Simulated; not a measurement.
# Li3YSb2: structure types compared, part 2 of 2

Which of 2 starting structures gives the lowest energy for Li3YSb2? Each is relaxed alike.

DFT PBE, scalar-relativistic, plane waves, PAW. The steps go on from the part before.

### Step 4. Changing settings: basis.precision f64, eigensolver.kind davidson, dr2_threshold 1.0e-06, mixing.algorithm broyden, mixing.beta 0.9, mixing.ndim 4

Input file input.yaml:

```yaml
crystal:
  lattice:
    - [5.8103928186, 0.0, 0.0]
    - [-2.9051964093, 5.0319477869, 0.0]
    - [0.0, 0.0, 4.5307768772]
  atoms:
    - { symbol: Li, position: [0.5, 0.0, 0.5] }
    - { symbol: Li, position: [0.5, 0.5, 0.5] }
    - { symbol: Li, position: [0.0, 0.5, 0.5] }
    - { symbol: "Y", position: [0.0, 0.0, 0.0] }
    - { symbol: Sb, position: [0.3333333333, 0.6666666667, 0.0] }
    - { symbol: Sb, position: [0.6666666667, 0.3333333333, 0.0] }
basis:
  ecutwfc: 420
  precision: f64
kpoints:
  mp_grid: { grid: [6, 6, 8] }
hamiltonian:
  xc: pbe
scf:
  occupations: { method: gaussian, width: 0.1 }
  eigensolver: { kind: davidson }
  convergence: { dr2_threshold: 1.0e-06 }
  mixing: { algorithm: broyden, beta: 0.9, ndim: 4 }
output:
  forces: true
  eigenvalues: true
  stress: true
```

Command:

```
$ dft run input.yaml --threads 1 --pin off --max-ram 2560MiB --backend cpu --events-out ev --progress --plain --runs-dir out
```

The program printed, shortened:

```text
Warning: scf.convergence.dr2_threshold = 1e-6 eV is looser than this run's default, which is 1e-7 eV or tighter. The error in the forces grows as the threshold's square root, so leave the key out unless less accurate forces are enough
Warning: output.stress: scf.convergence.dr2_threshold = 1e-6 eV is looser than the 6e-10 eV advised for a printed stress (1e-10 eV for each atom of the cell: 6). What an SCF threshold leaves in a stress goes as its square root, and in the free energy as the threshold itself, and one [...]
Warning: RAYON_NUM_THREADS=1 ignored (pool sized by the plan → 1); use --threads N
[...]
Pseudopotentials: kind: paw
[...]
Free energy (F): -17434.697361 eV
[...]
E sigma→0 (E₀):  -17434.684718 eV
Entropy (-TS):   -0.025286 eV (-4.214 meV/atom)
Fermi energy:    7.545844 eV
[...]
--- Forces (eV/Å), atoms counted from 1 ---
  atom   1  Li     0.00000000     0.00000000    -0.00000000
  atom   2  Li     0.00000000     0.00000000    -0.00000000
  atom   3  Li     0.00000000     0.00000000     0.00000000
  atom   4  Y     -0.00000000     0.00000000    -0.00000000
  atom   5  Sb     0.00000000     0.00000000    -0.00000000
  atom   6  Sb    -0.00000000    -0.00000000     0.00000000
[...]
--- Stress (GPa, compression-positive) ---
       -0.009727      -0.000000      -0.000000
       -0.000000      -0.009727      -0.000000
       -0.000000      -0.000000       0.010605
  P = ⅓ Tr σ = -0.0029 GPa (-0.029 kbar)
--- Band table (eV; the first three rows and the last of 35) ---
[...]
```

Run time: 10 s. Hardware: 1 thread of Arm Neoverse V1, shared host; peak memory 0.41 GiB.

```
    run     ending  energy change  pressure (GPa)  gap (eV)  force (eV/Å)  cycles  time
 step 3  converged              0             0.0      0.00          0.00       -  43 s
variant  converged   0.0 meV/atom             0.0      0.00          0.00       5  10 s
```

With the changed arithmetic precision, solver, convergence setting and mixing the energy agrees within 0.5 meV/atom.

### Step 5. Candidate B: ScCo3B2 type (P6/mmm, No. 191)

The structure is hexagonal, space group P6/mmm (No. 191). The conventional cell has a = 6.219 Å, b = 6.219 Å, c = 3.787 Å, α = 90.00°, β = 90.00°, γ = 120.00°. Li (site symmetry mmm) has 4 Sb at 2.61 Å in its first shell of neighbours. Y (site symmetry 6/mmm) is surrounded by 6 Sb at 3.59 Å and 12 Li at 3.64 Å and 2 Y at 3.79 Å. Sb (site symmetry -6m2) is surrounded by 6 Li at 2.61 Å.

```cif
data_structure
_symmetry_space_group_name_H-M 'P6/mmm'
_symmetry_Int_Tables_number 191
_cell_length_a 6.2185
_cell_length_b 6.2185
_cell_length_c 3.7866
_cell_angle_alpha 90.000
_cell_angle_beta 90.000
_cell_angle_gamma 120.000
_cell_volume 126.81
loop_
_atom_site_label
_atom_site_type_symbol
_atom_site_symmetry_multiplicity
_atom_site_Wyckoff_symbol
_atom_site_fract_x
_atom_site_fract_y
_atom_site_fract_z
_atom_site_occupancy
Li1 Li 3 g 0.50000 0.00000 0.50000 1
Y1 Y 1 a 0.00000 0.00000 0.00000 1
Sb1 Sb 2 c 0.33333 0.66667 0.00000 1
```

### Step 6. Probe: one point at the start (candidate B)

Input file input.yaml:

```yaml
crystal:
  lattice:
    - [6.2185304603, 0.0, 0.0]
    - [-3.1092652301, 5.3854053528, 0.0]
    - [0.0, 0.0, 3.7865743971]
  atoms:
    - { symbol: Li, position: [0.5, 0.0, 0.5] }
    - { symbol: Li, position: [0.5, 0.5, 0.5] }
    - { symbol: Li, position: [0.0, 0.5, 0.5] }
    - { symbol: "Y", position: [0.0, 0.0, 0.0] }
    - { symbol: Sb, position: [0.3333333333, 0.6666666667, 0.0] }
    - { symbol: Sb, position: [0.6666666667, 0.3333333333, 0.0] }
basis:
  ecutwfc: 420
kpoints:
  mp_grid: { grid: [3, 3, 6] }
hamiltonian:
  xc: pbe
scf:
  occupations: { method: gaussian, width: 0.1 }
  lower_state_search: "off"
output:
  forces: true
  stress: true
  eigenvalues: true
```

Command:

```
$ dft run input.yaml --threads 1 --pin off --max-ram 2560MiB --backend cpu --events-out ev --progress --plain --runs-dir out
```

The program printed, shortened:

```text
[...]
SCF converged after 6 iterations
Free energy (F): -17433.763019 eV
[...]
E sigma→0 (E₀):  -17433.757519 eV
Entropy (-TS):   -0.010999 eV (-1.833 meV/atom)
Fermi energy:    7.874630 eV
[...]
--- Forces (eV/Å), atoms counted from 1 ---
  atom   1  Li    -0.00000000     0.00000000     0.00000000
  atom   2  Li    -0.00000000     0.00000000     0.00000000
  atom   3  Li     0.00000000     0.00000000     0.00000000
  atom   4  Y     -0.00000000     0.00000000     0.00000000
  atom   5  Sb    -0.00000000    -0.00000000     0.00000000
  atom   6  Sb    -0.00000000     0.00000000     0.00000000
[...]
--- Stress (GPa, compression-positive) ---
       -1.728189      -0.000000       0.000000
       -0.000000      -1.728189       0.000000
        0.000000       0.000000      11.784032
  P = ⅓ Tr σ = 2.7759 GPa (27.759 kbar)
--- Band table (eV; the first three rows and the last of 12) ---
[...]
```

It took 3.3 s on 1 thread of Arm Neoverse V1, shared host; peak memory 0.38 GiB.

Read-out: pressure 2.8 GPa, largest force 0.00 eV/Å, gap on this mesh none (metal). By this gap the next run takes a mesh of 6×6×10.

### Step 7. The relaxation (candidate B)

input.yaml, as its differences from that of step 6:

```diff
@@ -15,3 +15,3 @@
 kpoints:
-  mp_grid: { grid: [3, 3, 6] }
+  mp_grid: { grid: [6, 6, 10] }
 hamiltonian:
@@ -20,3 +20,2 @@
   occupations: { method: gaussian, width: 0.1 }
-  lower_state_search: "off"
 output:
@@ -25 +24,6 @@
   eigenvalues: true
+relax:
+  adjacent_minimum: "off"
+  f_tol: 0.01
+  max_steps: 80
+  cell: { stress_tol: 0.05 }
```

Command:

```
$ dft run input.yaml --threads 1 --pin off --max-ram 2560MiB --backend cpu --events-out ev --progress --plain --runs-dir out
```

The program printed:

```text
Warning: RAYON_NUM_THREADS=1 ignored (pool sized by the plan → 1); use --threads N
[... 10 set-up lines as earlier in the session ...]
Crystal: 6 atoms, lattice volume = 126.810 Å³
Basis set: ecut = 420 eV, 2431 PW (Γ), exchange–correlation on 90×90×54 points (8 copies of the dense FFT grid, shifted against one another)
Bands: 31, of which v1, the nominal top of the filled ones, is band 25 counted from 1 (24 counted from 0)
[... 2 set-up lines as earlier in the session ...]
k-points: 42 of 360
[... 10 set-up lines as earlier in the session ...]
SCF iter   1: F=—  HF=-17433.623993 eV  |F-HF|=—  |Δ(HF+E_count)|=         —  Δρ=2.15e-3  dr2=9.12e-3  ethr=1.77e-3  ⟨swp⟩=6.8  Hψ=6152  notcnv=0
preconditioner: auto → Kerker (q_TF=auto, 2.336 Å⁻¹)  [metal: Δε(μ)=0.033 eV  Ē_g=5.882 eV  σ=0.100 eV  W_gap=0.18  n_scr=32 (ndim 8)  ℏωp=13.2 eV  f_vac=0.000  D(μ)=4.48/eV (n_scr^D=32)]
SCF iter   2: F=—  HF=-17433.622587 eV  |F-HF|=—  |Δ(HF+E_count)|=   1.41e-3  Δρ=1.33e-3  dr2=3.92e-3  ethr=1.82e-5  ⟨swp⟩=1.9  Hψ=1886  notcnv=0
SCF iter   3: F=—  HF=-17433.622008 eV  |F-HF|=—  |Δ(HF+E_count)|=   5.79e-4  Δρ=2.93e-4  dr2=1.45e-4  ethr=7.83e-6  ⟨swp⟩=2.0  Hψ=1602  notcnv=0
SCF iter   4: F=—  HF=-17433.621949 eV  |F-HF|=—  |Δ(HF+E_count)|=   5.89e-5  Δρ=1.30e-4  dr2=2.66e-5  ethr=2.89e-7  ⟨swp⟩=2.0  Hψ=2135  notcnv=0
SCF iter   5: F=—  HF=-17433.621936 eV  |F-HF|=—  |Δ(HF+E_count)|=   1.32e-5  Δρ=3.90e-5  dr2=2.54e-6  ethr=5.31e-8  ⟨swp⟩=2.1  Hψ=2325  notcnv=0
SCF iter   6: F=-17433.621936 eV  HF=-17433.621936 eV  |F-HF|=1.88e-8  |Δ(HF+E_count)|=   5.73e-7  Δρ=6.90e-6  dr2=5.21e-8  ethr=2.00e-10  ⟨swp⟩=7.2  Hψ=6435  notcnv=0
SCF 1 converged in 6 iterations: F = -17433.621936 eV  dr2 = 5.21e-8
relax step   1: F+E_penalty+E_count = -17433.62193564 eV  Δ(F+E_penalty+E_count) = +0.000e0 eV  max|allowed force component| = 2.429e-17 eV/Å  Δτ_max = 0.0000 Å  P = +2.754 GPa  Ω = 126.810 Å³  (6 SCF iters, dr2 threshold 1.00e-7 eV, accepted)
Crystal: 6 atoms, lattice volume = 130.429 Å³
Basis set: ecut = 420 eV, 2563 PW (Γ), exchange–correlation on 90×90×54 points (8 copies of the dense FFT grid, shifted against one another)
[... 2 set-up lines as earlier in the session ...]
iter 1 solved again at ethr=3.15e-5 eV; its pass at ethr=3.10e-3 eV (dr2=1.58e-2 eV) is discarded
SCF iter   1: F=—  HF=-17434.030358 eV  |F-HF|=—  |Δ(HF+E_count)|=         —  Δρ=2.72e-3  dr2=1.63e-2  ethr=3.15e-5  ⟨swp⟩=1.9  Hψ=7282  notcnv=0
preconditioner: auto → Kerker (q_TF=auto, 2.325 Å⁻¹)  [metal: Δε(μ)=0.004 eV  Ē_g=5.856 eV  σ=0.100 eV  W_gap=0.02  n_scr=26 (ndim 8)  ℏωp=13.0 eV  f_vac=0.000  D(μ)=5.05/eV (n_scr^D=44)]
SCF iter   2: F=—  HF=-17434.027955 eV  |F-HF|=—  |Δ(HF+E_count)|=   2.40e-3  Δρ=1.56e-3  dr2=4.22e-3  ethr=3.15e-5  ⟨swp⟩=1.1  Hψ=1305  notcnv=0
SCF iter   3: F=—  HF=-17434.027196 eV  |F-HF|=—  |Δ(HF+E_count)|=   7.59e-4  Δρ=3.59e-4  dr2=2.39e-4  ethr=8.45e-6  ⟨swp⟩=1.5  Hψ=1323  notcnv=0
SCF iter   4: F=—  HF=-17434.027147 eV  |F-HF|=—  |Δ(HF+E_count)|=   4.95e-5  Δρ=8.67e-5  dr2=1.69e-5  ethr=4.79e-7  ⟨swp⟩=2.3  Hψ=1951  notcnv=0
SCF iter   5: F=—  HF=-17434.027146 eV  |F-HF|=—  |Δ(HF+E_count)|=   1.24e-6  Δρ=2.56e-5  dr2=1.14e-6  ethr=3.38e-8  ⟨swp⟩=2.0  Hψ=2180  notcnv=0
SCF iter   6: F=-17434.027146 eV  HF=-17434.027146 eV  |F-HF|=2.08e-9  |Δ(HF+E_count)|=   9.41e-9  Δρ=4.99e-6  dr2=3.94e-8  ethr=1.20e-9  ⟨swp⟩=6.0  Hψ=4984  notcnv=0
SCF 2 converged in 6 iterations: F = -17434.027146 eV  dr2 = 3.94e-8
relax step   2: F+E_penalty+E_count = -17434.02714560 eV  Δ(F+E_penalty+E_count) = -4.052e-1 eV  max|allowed force component| = 1.619e-17 eV/Å  Δτ_max = 0.0000 Å  P = +0.967 GPa  Ω = 130.429 Å³  energy of the carried Pulay correction = -3.530e-4 eV  (6 SCF iters, dr2 threshold 6.00e-7 eV, accepted)
Crystal: 6 atoms, lattice volume = 129.543 Å³
Basis set: ecut = 420 eV, 2527 PW (Γ), exchange–correlation on 90×90×54 points (8 copies of the dense FFT grid, shifted against one another)
iter 1 solved again at ethr=4.28e-5 eV; its pass at ethr=3.10e-3 eV (dr2=2.14e-2 eV) is discarded
SCF iter   1: F=—  HF=-17434.418288 eV  |F-HF|=—  |Δ(HF+E_count)|=         —  Δρ=3.39e-3  dr2=2.16e-2  ethr=4.28e-5  ⟨swp⟩=1.5  Hψ=7153  notcnv=0
preconditioner: auto → Kerker (q_TF=auto, 2.328 Å⁻¹)  [metal: Δε(μ)=0.064 eV  Ē_g=5.989 eV  σ=0.100 eV  W_gap=0.32  n_scr=26 (ndim 8)  ℏωp=13.0 eV  f_vac=0.000  D(μ)=4.72/eV (n_scr^D=32)]
SCF iter   2: F=—  HF=-17434.414886 eV  |F-HF|=—  |Δ(HF+E_count)|=   3.40e-3  Δρ=2.11e-3  dr2=8.74e-3  ethr=4.28e-5  ⟨swp⟩=1.0  Hψ=1302  notcnv=0
SCF iter   3: F=—  HF=-17434.412824 eV  |F-HF|=—  |Δ(HF+E_count)|=   2.06e-3  Δρ=2.67e-4  dr2=7.26e-5  ethr=1.75e-5  ⟨swp⟩=2.0  Hψ=1746  notcnv=0
SCF iter   4: F=—  HF=-17434.412878 eV  |F-HF|=—  |Δ(HF+E_count)|=   5.34e-5  Δρ=5.91e-5  dr2=6.41e-6  ethr=1.45e-7  ⟨swp⟩=2.2  Hψ=2316  notcnv=0
SCF iter   5: F=-17434.412878 eV  HF=-17434.412878 eV  |F-HF|=9.17e-8  |Δ(HF+E_count)|=   5.52e-8  Δρ=2.00e-5  dr2=5.69e-7  ethr=1.20e-9  ⟨swp⟩=7.6  Hψ=6134  notcnv=0
SCF 3 converged in 5 iterations: F = -17434.412878 eV  dr2 = 5.69e-7
relax step   3: F+E_penalty+E_count = -17434.41287767 eV  Δ(F+E_penalty+E_count) = -3.857e-1 eV  max|allowed force component| = 1.850e-17 eV/Å  Δτ_max = 0.0000 Å  P = +0.778 GPa  Ω = 129.543 Å³  energy of the carried Pulay correction = -2.672e-4 eV  (5 SCF iters, dr2 threshold 6.00e-7 eV, accepted)
[... 11 lines left out ...]
relax step   4: F+E_penalty+E_count = -17434.63394453 eV  Δ(F+E_penalty+E_count) = -2.211e-1 eV  max|allowed force component| = 1.249e-16 eV/Å  Δτ_max = 0.0000 Å  P = +0.827 GPa  Ω = 128.933 Å³  energy of the carried Pulay correction = -2.078e-4 eV  (6 SCF iters, dr2 threshold 6.00e-7 eV, accepted)
[... 11 lines left out ...]
relax step   5: F+E_penalty+E_count = -17434.67962755 eV  Δ(F+E_penalty+E_count) = -4.568e-2 eV  max|allowed force component| = 1.850e-17 eV/Å  Δτ_max = 0.0000 Å  P = -0.043 GPa  Ω = 131.664 Å³  energy of the carried Pulay correction = -4.706e-4 eV  (6 SCF iters, dr2 threshold 6.00e-7 eV, accepted)
[... 9 lines left out ...]
relax step   6: F+E_penalty+E_count = -17434.67983413 eV  Δ(F+E_penalty+E_count) = -2.066e-4 eV  max|allowed force component| = 2.467e-17 eV/Å  Δτ_max = 0.0000 Å  P = -0.011 GPa  Ω = 131.580 Å³  energy of the carried Pulay correction = -4.626e-4 eV  (5 SCF iters, dr2 threshold 3.96e-8 eV, accepted)
[... 12 lines left out ...]
relax step   7: F+E_penalty+E_count = -17434.69590778 eV  Δ(F+E_penalty+E_count) = -1.607e-2 eV  max|allowed force component| = 2.621e-17 eV/Å  Δτ_max = 0.0000 Å  P = +0.229 GPa  Ω = 131.580 Å³  stress off target by 6.46e-1 GPa  SCF on the basis re-selected at this cell (its energy is not comparable with the rows above)  (7 SCF iters)
[... 10 lines left out ...]
relax step   8: F+E_penalty+E_count = -17434.69787672 eV  Δ(F+E_penalty+E_count) = -1.969e-3 eV  max|allowed force component| = 1.203e-16 eV/Å  Δτ_max = 0.0000 Å  P = +0.015 GPa  Ω = 132.398 Å³  energy of the carried Pulay correction = -7.934e-5 eV  (5 SCF iters, dr2 threshold 6.00e-7 eV, accepted)
[... 10 lines left out ...]
relax step   9: F+E_penalty+E_count = -17434.69789893 eV  Δ(F+E_penalty+E_count) = -2.221e-5 eV  max|allowed force component| = 4.472e-17 eV/Å  Δτ_max = 0.0000 Å  P = +0.001 GPa  Ω = 132.463 Å³  energy of the carried Pulay correction = -8.550e-5 eV  (5 SCF iters, dr2 threshold 1.25e-8 eV, accepted)
iter 1 solved again at ethr=3.15e-8 eV; its pass at ethr=3.10e-3 eV (dr2=1.57e-5 eV) is discarded
SCF iter   1: F=—  HF=-17434.697982 eV  |F-HF|=—  |Δ(HF+E_count)|=         —  Δρ=1.86e-5  dr2=1.55e-8  ethr=3.15e-8  ⟨swp⟩=4.0  Hψ=9610  notcnv=0
preconditioner: auto → Kerker (q_TF=auto, 2.319 Å⁻¹)  [metal: Δε(μ)=0.011 eV  Ē_g=6.089 eV  σ=0.100 eV  W_gap=0.06  n_scr=26 (ndim 8)  ℏωp=12.9 eV  f_vac=0.000  D(μ)=4.75/eV (n_scr^D=32)]
SCF iter   2: F=—  HF=-17434.697980 eV  |F-HF|=—  |Δ(HF+E_count)|=   1.90e-6  Δρ=9.47e-6  dr2=4.38e-9  ethr=3.09e-11  ⟨swp⟩=2.4  Hψ=2400  notcnv=0
SCF iter   3: F=—  HF=-17434.697981 eV  |F-HF|=—  |Δ(HF+E_count)|=   8.79e-7  Δρ=7.90e-7  dr2=7.13e-11  ethr=8.76e-12  ⟨swp⟩=3.0  Hψ=2403  notcnv=0
SCF iter   4: F=-17434.697981 eV  HF=-17434.697981 eV  |F-HF|=2.91e-11  |Δ(HF+E_count)|=   5.36e-9  Δρ=1.25e-7  dr2=1.44e-11  ethr=1.00e-12  ⟨swp⟩=6.1  Hψ=4922  notcnv=0
SCF 10 converged in 4 iterations: F = -17434.697981 eV  dr2 = 1.44e-11
relax step  10: F+E_penalty+E_count = -17434.69798119 eV  Δ(F+E_penalty+E_count) = -8.226e-5 eV  max|allowed force component| = 3.701e-17 eV/Å  Δτ_max = 0.0000 Å  P = -0.000 GPa  Ω = 132.463 Å³  stress off target by 3.58e-3 GPa  SCF on the basis re-selected at this cell (its energy is not comparable with the rows above)  (4 SCF iters)
basis re-selected at this cell: Δ(F+E_penalty+E_count) = -8.226e-5 eV, ΔP = -0.001 GPa vs the last step (what re-selecting the basis moved, of the pressure what is left beyond the Pulay correction that the steps carried, after the strain that the cell walked since its last selection, with what the two solves' SCF thresholds leave and, on support functions, any second-order correction that the steps lacked; it is no measure of the basis error at this ecutwfc). This SCF's stress stands 3.58e-3 GPa from its target on what of the cell is left free (relax.cell.stress_tol is 5.00e-2 GPa) and its largest allowed force component is 3.70e-17 eV/Å (relax.f_tol is 1.00e-2 eV/Å): within both
SCF converged after 4 iterations
Free energy (F): -17434.697981 eV
Harris-Foulkes:  -17434.697981 eV  (|F-HF|=2.91e-11)
Internal energy: -17434.674227 eV  (E = F + TS)
E sigma→0 (E₀):  -17434.686104 eV
Entropy (-TS):   -0.023754 eV (-3.959 meV/atom)
Fermi energy:    7.542656 eV
--- Per-component energies (eV) ---
  E_band       = -753.566833
  E_kinetic    = 785.592286
  E_local      = -4639.146478  (includes V_loc(G=0)·N_el)
  E_nonlocal   = 675.858873
  E_hartree    = 1971.117524
  E_xc         = -482.943856
  E_vxc        = -433.968311  (∫ρ·V_xc dr)
  E_paw        = -12041.238295  (= ΣΔE_a)
  E_vpaw       = -1084.138382  (= ΣTr[D̂ρ^β])
  E_aug_tail   = 0.000047  (compensation charges beyond the density's cutoff)
  E_ewald      = -3703.914327
  E_smearing   = -0.023754  (= −TS)
  E_closure    = 0.000000  (closes the sum)
  Σ components = -17434.697981   (vs F -17434.697981, Δ=0.00e0)
--- Forces (eV/Å), atoms counted from 1 ---
  atom   1  Li     0.00000000     0.00000000     0.00000000
  atom   2  Li     0.00000000    -0.00000000     0.00000000
  atom   3  Li     0.00000000    -0.00000000     0.00000000
  atom   4  Y     -0.00000000     0.00000000     0.00000000
  atom   5  Sb     0.00000000    -0.00000000    -0.00000000
  atom   6  Sb    -0.00000000     0.00000000     0.00000000
  max |Σ_I F_I| component: 9.25e-18 eV/Å
--- Stress (GPa, compression-positive) ---
       -0.002514      -0.000000      -0.000000
       -0.000000      -0.002514      -0.000000
       -0.000000      -0.000000       0.003579
  P = ⅓ Tr σ = -0.0005 GPa (-0.005 kbar)
--- Band table (eV; the first three rows and the last of 42) ---
  k-point 0: bands = ["-38.5668", "-38.5497", "-38.5497", "-35.6572", "-20.8990", "-20.8990", "-20.8747", "-20.8747", "-20.8534", "-20.8534", "-20.8478", "-20.8373", "-20.8373", "-20.8172", "-15.6705", "-15.5769", "-15.5769", "-2.8463", "-0.0714", "4.0648", "4.0648", "5.1730", "6.5432", "6.5432", "6.7252", "8.3014", "9.5447", "9.5447", "10.2438", "10.9046", "11.2488"]
  k-point 1: bands = ["-38.5667", "-38.5497", "-38.5497", "-35.6571", "-20.8990", "-20.8990", "-20.8747", "-20.8747", "-20.8534", "-20.8534", "-20.8476", "-20.8374", "-20.8374", "-20.8169", "-15.6727", "-15.5767", "-15.5767", "-2.8297", "-0.0343", "4.0688", "4.0688", "4.8814", "6.5886", "6.5886", "7.0332", "7.7570", "9.3821", "9.3821", "10.3194", "11.4636", "11.5870"]
  k-point 2: bands = ["-38.5667", "-38.5497", "-38.5497", "-35.6569", "-20.8991", "-20.8991", "-20.8747", "-20.8747", "-20.8533", "-20.8533", "-20.8470", "-20.8375", "-20.8375", "-20.8162", "-15.6784", "-15.5762", "-15.5762", "-2.7851", "0.0686", "4.0793", "4.0793", "4.3478", "6.7236", "6.7236", "6.8390", "7.6657", "8.9908", "8.9908", "10.4454", "11.5602", "11.5602"]
  k-point 41: bands = ["-38.5582", "-38.5582", "-38.5497", "-35.6564", "-20.9163", "-20.8912", "-20.8912", "-20.8555", "-20.8549", "-20.8455", "-20.8455", "-20.8362", "-20.8256", "-20.8256", "-15.6930", "-15.5806", "-15.5806", "-1.4472", "-1.4472", "3.3621", "4.1932", "4.1932", "6.5652", "6.5652", "6.9999", "8.7010", "8.7010", "10.2127", "10.2127", "10.2795", "10.3593"]
--- Relaxed structure (8 steps of the walk, 8 accepted, 2 SCFs on fresh bases) ---
  F+E_penalty+E_count = -17434.69798119 eV   max|allowed force component| = 3.701e-17 eV/Å   (the final SCF, on the basis selected at the relaxed cell)
  cell:  # Å, volume = 132.4627 Å³
    - [5.809397839199853, -2.696825958247531e-11, 0.0]
    - [-2.9046989195765716, 5.031086109450983, 0.0]
    - [0.0, 0.0, 4.532113156080059]
  atoms:
    - { symbol: Li, position: [0.49999999999999994, -8.077935669463161e-28, 0.5] }
    - { symbol: Li, position: [0.49999999999999994, 0.5, 0.5] }
    - { symbol: Li, position: [2.7755575615628914e-17, 0.5000000000000001, 0.5] }
    - { symbol: Y, position: [-7.215790098630878e-35, -1.9091705421721256e-36, 0.0] }
    - { symbol: Sb, position: [0.3333333333333333, 0.6666666666666667, 0.0] }
    - { symbol: Sb, position: [0.6666666666666667, 0.3333333333333333, 0.0] }
```

Run time: 1.7 min. Hardware: 1 thread of Arm Neoverse V1, shared host; peak memory 0.47 GiB.

Relaxation path:

```
step  E - E(step 1) (eV/cell)  largest force component (eV/Å)  pressure (GPa)  volume (Å³)
   1                   0.0000                          0.0000            2.75       126.81
   2                  -0.4052                          0.0000            0.97       130.43
   3                  -0.7909                          0.0000            0.78       129.54
   4                  -1.0120                          0.0000            0.83       128.93
   5                  -1.0577                          0.0000           -0.04       131.66
   6                  -1.0579                          0.0000           -0.01       131.58
   7                  -1.0740                          0.0000            0.23       131.58
   8                  -1.0759                          0.0000            0.01       132.40
   9                  -1.0760                          0.0000            0.00       132.46
  10                  -1.0760                          0.0000            0.00       132.46
```

Step 1 is the start. Steps 7, 10 each repeat the geometry before them on a plane-wave basis chosen anew, so the energy can jump there without any move.

|  | before | after | change |
| --- | --- | --- | --- |
| a (Å) | 6.219 | 5.809 | -6.6 % |
| b (Å) | 6.219 | 5.809 | -6.6 % |
| c (Å) | 3.787 | 4.532 | +19.7 % |
| volume (Å³/atom) | 21.13 | 22.08 | +4.5 % |
| shortest distance (Å) | 2.609 | 2.819 | +8.1 % |
| space group (0.01 Å) | P6/mmm | P6/mmm | same |

Forces and stress were held to the start's 24 operations: a distortion of lower symmetry was not tested.

### Step 8. Results

What follows sums up all 2 parts.

Formation energies count from the elements, computed with the same settings in runs not shown here.

| candidate | start | space group at the end | atoms | volume (Å³/atom) | energy above the lowest (meV/atom) | gap on the mesh (eV) | formation energy (eV/atom) |
| --- | --- | --- | --- | --- | --- | --- | --- |
| B | ScCo3B2 type (P6/mmm, No. 191) | P6/mmm | 6 | 22.08 | 0.0 | 0.00 | -0.497 |
| A | LaAl3Pd2 type (P6/mmm, No. 191) | P6/mmm | 6 | 22.08 | 0.2 | 0.00 | -0.497 |

B and A end within 0.2 meV/atom of each other in the same space group, most likely the same structure. Other structures, not tried here, may lie lower. With -0.50 eV/atom the lowest lies under the elements, which doesn't yet make it stable against other compounds of them. Spin-orbit coupling is left out for Sb.
